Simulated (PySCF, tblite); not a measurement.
# C₆H₆B₂F₂: geometry, infrared bands and NMR shifts

What infrared bands and NMR shifts should C₆H₆B₂F₂ (`Bc1cccc(B(F)F)c1`) show?

Programs: tblite 0.8.0 and PySCF 2.14.0, with density-fitted response routines of our own. Each step states its level of theory. These are calculated values for one molecule in the gas phase, unless marked as measured. Atoms count from 0, in the outputs and in this text.

## (1) The starting structure

16 atoms, charge 0, multiplicity 1; geometry from: force field or distance geometry start.

Bonds of the start (Å): B0–C1 1.56, C1–C2 1.39, C2–C3 1.40, C3–C4 1.40, C4–C5 1.40, C5–B6 1.58, B6–F7 1.45, B6–F8 1.45, C5–C9 1.40, C9–C1 1.41, B0–H10 1.19, B0–H11 1.18, C2–H12 1.10, C3–H13 1.07, C4–H14 1.09, C9–H15 1.08.

## (2) Relaxing the molecule with GFN2-xTB

The job: settings as JSON, then the geometry in Å.

```
{"job": {"kind": "relax", "xc": "GFN2-xTB", "basis": "xTB"}, "charge": 0, "multiplicity": 1}
B     -2.563900    -1.045100     0.117600
C     -1.232100    -0.234000     0.042400
C     -1.236700     1.159700     0.037900
C     -0.048300     1.886900    -0.033000
C      1.173500     1.201100    -0.058800
C      1.200300    -0.200900    -0.051700
B      2.581000    -0.958300    -0.099800
F      3.828600    -0.219700    -0.152900
F      2.622300    -2.409600    -0.077500
C     -0.004300    -0.919700     0.014700
H     -3.610900    -0.475500     0.152200
H     -2.567300    -2.227000     0.135300
H     -2.189000     1.706300     0.076400
H     -0.061700     2.960800    -0.040600
H      2.088700     1.786100    -0.109800
H      0.012300    -2.002000     0.036100
```

Started as:

```sh
OMP_NUM_THREADS=1 python probes_run.py task.json out
```

The driver reads the jobs from task.json and runs them one after another.

The log of the run:

```text
step      E/eV     max force
  0    -758.82043    3.557
  1    -759.20213    2.392
  2    -759.31077    3.396
  3    -759.41950    0.635
  4    -759.44301    0.393
  5    -759.46175    0.168
  6    -759.46303    0.089
  7    -759.46415    0.054
  8    -759.46436    0.049
  9    -759.46470    0.032
 10    -759.46483    0.028
 11    -759.46492    0.022
 12    -759.46496    0.014
 13    -759.46499    0.018
 14    -759.46501    0.014
 15    -759.46503    0.008
```

Hardware: 1 thread of Intel Xeon at 2.50GHz, shared host.

Step by step:

```tsv
step	energy from step 0 (eV)	largest force (eV/Å)
0	0.0000	3.5568
1	-0.3817	2.3917
2	-0.4903	3.3959
3	-0.5991	0.6346
4	-0.6226	0.3929
5	-0.6413	0.1685
6	-0.6426	0.0889
7	-0.6437	0.0538
8	-0.6439	0.0488
9	-0.6443	0.0316
10	-0.6444	0.0280
11	-0.6445	0.0217
12	-0.6445	0.0144
13	-0.6446	0.0178
14	-0.6446	0.0136
15	-0.6446	0.0085
```

Distances of close pairs at the start and the end, largest changes first:

```tsv
bond	before (Å)	after (Å)	change (Å)
B6–F8	1.452	1.321	-0.131
B6–F7	1.451	1.322	-0.129
B0–H10	1.192	1.169	-0.023
C5–B6	1.576	1.553	-0.023
C3–C4	1.401	1.382	-0.019
C2–H12	1.099	1.080	-0.018
B0–H11	1.182	1.168	-0.014
B0–C1	1.561	1.548	-0.013
```

The next job starts from the end point, and lists it.

## (3) Infrared spectrum with GFN2-xTB

The job: settings as JSON, then the geometry in Å.

```
{"job": {"kind": "ir", "xc": "GFN2-xTB", "basis": "xTB"}, "charge": 0, "multiplicity": 1}
B     -2.568939    -1.043526     0.118892
C     -1.242379    -0.248355     0.055096
C     -1.228423     1.154302     0.035114
C     -0.045226     1.868259    -0.024566
C      1.164426     1.200330    -0.065834
C      1.208382    -0.199915    -0.047556
B      2.565438    -0.952956    -0.093873
F      3.730588    -0.331389    -0.149232
F      2.664402    -2.270005    -0.082083
C     -0.002073    -0.894696     0.012804
H     -3.588987    -0.473351     0.150971
H     -2.551434    -2.211563     0.133917
H     -2.168356     1.686183     0.068208
H     -0.064205     2.948192    -0.039038
H      2.091757     1.752067    -0.111971
H      0.027429    -1.974631     0.027741
```

The log of the run:

```text
mode    cm-1     km/mol
  1      51.0      0.12
  2     109.0      1.02
  3     112.6      0.97
  4     164.1      0.16
  5     176.4      0.40
  6     274.3      1.05
  7     311.5      5.63
  8     360.3      4.06
  9     407.7     10.21
 10     409.0      0.66
 11     504.5     16.00
 12     531.6     11.09
 13     573.7     93.41
 14     670.7     14.22
 15     679.3      0.39
 16     771.5     32.00
 17     825.7     10.77
 18     827.6    125.04
 19     868.1      1.97
 20     898.8      1.41
 21     915.8      0.24
 22     934.8      0.01
 23     983.5      3.13
 24    1107.5     48.70
 25    1135.0      0.93
 26    1154.9     14.80
 27    1194.5      1.74
 28    1232.4    332.84
 29    1258.5    301.38
 30    1272.2      4.10
 31    1302.4    400.78
 32    1307.9      8.89
 33    1392.6     14.23
 34    1449.6     46.44
 35    1555.3     24.75
 36    1574.0    104.19
 37    2646.3    140.27
 38    2682.3    113.20
 39    3074.6      5.05
 40    3083.5     39.67
 41    3083.7     10.24
 42    3092.0     35.92
```

Which atoms move in the most intense modes:

```tsv
cm⁻¹	km/mol	atoms
574	93.4	B6 53 %, C5 17 %, C1 12 %
828	125.0	H10 28 %, H11 27 %, B0 24 %
1232	332.8	B0 21 %, H11 17 %, H10 17 %, H15 13 %
1258	301.4	B6 72 %, F7 14 %, F8 12 %
1302	400.8	B6 42 %, C5 19 %
1574	104.2	C9 27 %, C3 25 %, C2 12 %, C5 11 %
2646	140.3	H10 58 %, H11 38 %
2682	113.2	H11 54 %, H10 34 %, B0 11 %
```

## (4) NMR shieldings: PBE0/pcSseg-1

Settings changed since step 3:

```diff
@@ -1,2 +1,2 @@
-{"job": {"kind": "ir", "xc": "GFN2-xTB", "basis": "xTB"}, "charge": 0, "multiplicity": 1}
+{"job": {"kind": "nmr", "xc": "PBE0", "basis": "pcSseg-1"}, "charge": 0, "multiplicity": 1}
 B     -2.568939    -1.043526     0.118892
```

Level: GIAO PBE0/pcSseg-1 NMR shielding, non-relativistic, gas phase.

The log of the run:

```text
coarse grid: 14584 points
cycle   1  E = -481.0256446758  dE =  1.499e+00  |g| = 6.414e-01  |ddm| = 3.937e+00
cycle   2  E = -480.9841728765  dE =  4.147e-02  |g| = 8.685e-01  |ddm| = 1.030e+00
cycle   3  E = -481.0997455977  dE = -1.156e-01  |g| = 7.360e-02  |ddm| = 5.388e-01
cycle   4  E = -481.1005838154  dE = -8.382e-04  |g| = 4.533e-02  |ddm| = 1.051e-01
cycle   5  E = -481.1011024104  dE = -5.186e-04  |g| = 1.270e-02  |ddm| = 5.321e-02
cycle   6  E = -481.1011467800  dE = -4.437e-05  |g| = 3.486e-03  |ddm| = 1.655e-02
cycle   7  E = -481.1011497876  dE = -3.008e-06  |g| = 6.025e-04  |ddm| = 3.520e-03
final grid: 145104 points
cycle   8  E = -481.1666175853  dE = -7.172e-05  |g| = 7.169e-03  |ddm| = 4.742e-02
cycle   9  E = -481.1666149980  dE =  2.587e-06  |g| = 7.869e-03  |ddm| = 1.659e-02
cycle  10  E = -481.1666314826  dE = -1.648e-05  |g| = 8.815e-04  |ddm| = 8.691e-03
cycle  11  E = -481.1666316519  dE = -1.692e-07  |g| = 3.314e-04  |ddm| = 1.003e-03
cycle  12  E = -481.1666316776  dE = -2.570e-08  |g| = 1.118e-04  |ddm| = 3.932e-04
cycle  13  E = -481.1666316810  dE = -3.422e-09  |g| = 3.731e-05  |ddm| = 1.480e-04
cycle  14  E = -481.1666316813  dE = -3.454e-10  |g| = 5.833e-06  |ddm| = 3.353e-05
converged SCF energy = -481.1666316813

GIAO shielding tensors (ppm)
atom      isotropic    diamagn.    paramagn.     s11        s22        s33       span
  0 B       24.086     192.112    -168.026    -27.059    -17.714    117.030    144.089
  1 C       39.502     252.887    -213.385    -46.669    -37.393    202.567    249.235
  2 C       31.233     253.766    -222.534    -76.254      4.815    165.137    241.392
  3 C       54.121     254.392    -200.271    -56.610     41.320    177.654    234.264
  4 C       36.712     253.472    -216.760    -82.349     13.083    179.401    261.750
  5 C       57.964     256.734    -198.770    -38.732     23.448    189.177    227.909
  6 B       75.738     196.408    -120.670     64.982     77.361     84.871     19.889
  7 F      262.903     466.803    -203.900     98.384    306.207    384.119    285.735
  8 F      263.812     468.058    -204.246     98.410    307.034    385.991    287.581
  9 C       26.894     253.357    -226.463    -84.891     -0.323    165.896    250.787
 10 H       24.222      29.647      -5.425     18.832     26.201     27.631      8.799
 11 H       24.199      29.751      -5.552     18.639     26.052     27.907      9.268
 12 H       23.134      31.851      -8.717     19.998     22.601     26.803      6.805
 13 H       23.795      30.450      -6.655     20.300     23.997     27.088      6.788
 14 H       23.181      31.311      -8.130     19.416     21.779     28.348      8.932
 15 H       22.738      33.468     -10.731     18.784     21.207     28.222      9.438
```

It took 91 s on 1 thread of Intel Xeon at 2.50GHz, shared host; peak memory 0.87 GiB.

The references, computed at this level on geometries of the same kind, shield at (ppm): ¹H TMS 31.72, ¹³C TMS 186.9, ¹⁹F CFCl3 170.9, ¹¹B BF3·OEt2 100.1. Their shielding less the atom's gives the shift. The references are single molecules in the gas phase, so shifts against H2O, NH3, PH3, H3PO4 or CFCl3 are not on the usual liquid scales and can be off by tens of ppm. Atoms listed in one row are averaged.

```tsv
atoms	environment	σ (ppm)	δ (ppm)	δ scaled to CDCl3
C9	aromatic CH	26.9	160.0	154.3
C2	aromatic CH	31.2	155.7	150.0
C4	aromatic CH	36.7	150.2	144.7
C1	substituted aromatic carbon	39.5	147.4	142.0
C3	aromatic CH	54.1	132.8	127.7
C5	substituted aromatic carbon	58.0	129.0	124.0
H15	hydrogen on an aromatic CH	22.74	8.98	8.57
H12	hydrogen on an aromatic CH	23.13	8.58	8.20
H14	hydrogen on an aromatic CH	23.18	8.54	8.15
H13	hydrogen on an aromatic CH	23.80	7.92	7.57
H10, H11	hydrogen on a boron bonded to C	24.21	7.51	–
B0	boron bonded to C, 2 H	24.1	76.0	–
B6	boron bonded to C, 2 F	75.7	24.3	–
F7, F8	fluorine bonded to B	263.4	-92.4	–
```

The scaled column applies a straight-line fit of computed shieldings to shifts measured in CDCl3, and one for carbons that bear F (root-mean-square error 0.16 ppm for H, 1.9 ppm for C).

Charges from the same density, by scheme (e):

```tsv
atoms	Mulliken	IAO	Hirshfeld	ESP fit
B0	0.25	0.01	0.13	0.20
C1	-0.27	-0.14	-0.08	0.20
C2	-0.06	-0.09	-0.01	-0.29
C3	-0.03	-0.16	-0.05	-0.03
C4	-0.07	-0.09	-0.02	-0.21
C5	-0.28	-0.20	-0.09	-0.05
B6	0.78	0.71	0.30	0.69
F7, F8	-0.29	-0.32	-0.14	-0.30
C9	-0.06	-0.07	-0.02	-0.31
```

Mayer bond orders: B0–C1 1.03, C1–C2 1.36, C2–C3 1.44, C3–C4 1.43, C4–C5 1.38, C5–B6 0.95, B6–F7 1.12, B6–F8 1.12, C5–C9 1.40, C9–C1 1.38.

Ring of atoms C1, C2, C3, C4, C5, C9: NICS(0) -6.7, NICS(1) -10.9, NICS(1)zz -27.1 ppm (means of both faces).

## (5) What came out

| quantity | value |
| --- | --- |
| strongest single infrared mode (GFN2-xTB) | 1302 cm⁻¹, 401 km/mol |
| zero-point energy (GFN2-xTB) | 67.1 kcal/mol |
| ¹³C shifts against TMS (PBE0/pcSseg-1) | 160.0, 155.7, 150.2, 147.4, 132.8, 129.0 ppm |
| ¹H shifts against TMS (PBE0/pcSseg-1, means over atoms taken as alike) | 8.98, 8.58, 8.54, 7.92, 7.51 ppm |
| ¹¹B shifts against BF3·OEt2 (PBE0/pcSseg-1) | 76.0, 24.3 ppm |
| ¹⁹F shifts against CFCl3 (PBE0/pcSseg-1, means over atoms taken as alike) | -92.4 ppm |

**Reading.** Relaxing lowered the energy by 0.645 eV in 15 steps; the close pair that moved most is B6–F8, from 1.452 to 1.321 Å. All 42 modes are real, so the xTB geometry is a minimum. The strongest single mode, at 1302 cm⁻¹, is spread over many atoms; the largest shares are those of B6, C5. GFN2-xTB is a fitted tight-binding method: band positions and strengths are rough. Its intensities can rank the bands wrongly. At PBE0/pcSseg-1: Shielding is most anisotropic at F7, F8 (span 287 ppm, paramagnetic term -204 ppm). NICS(1)zz of -27 ppm above the planar ring from C1 marks a diatropic (aromatic) ring current.
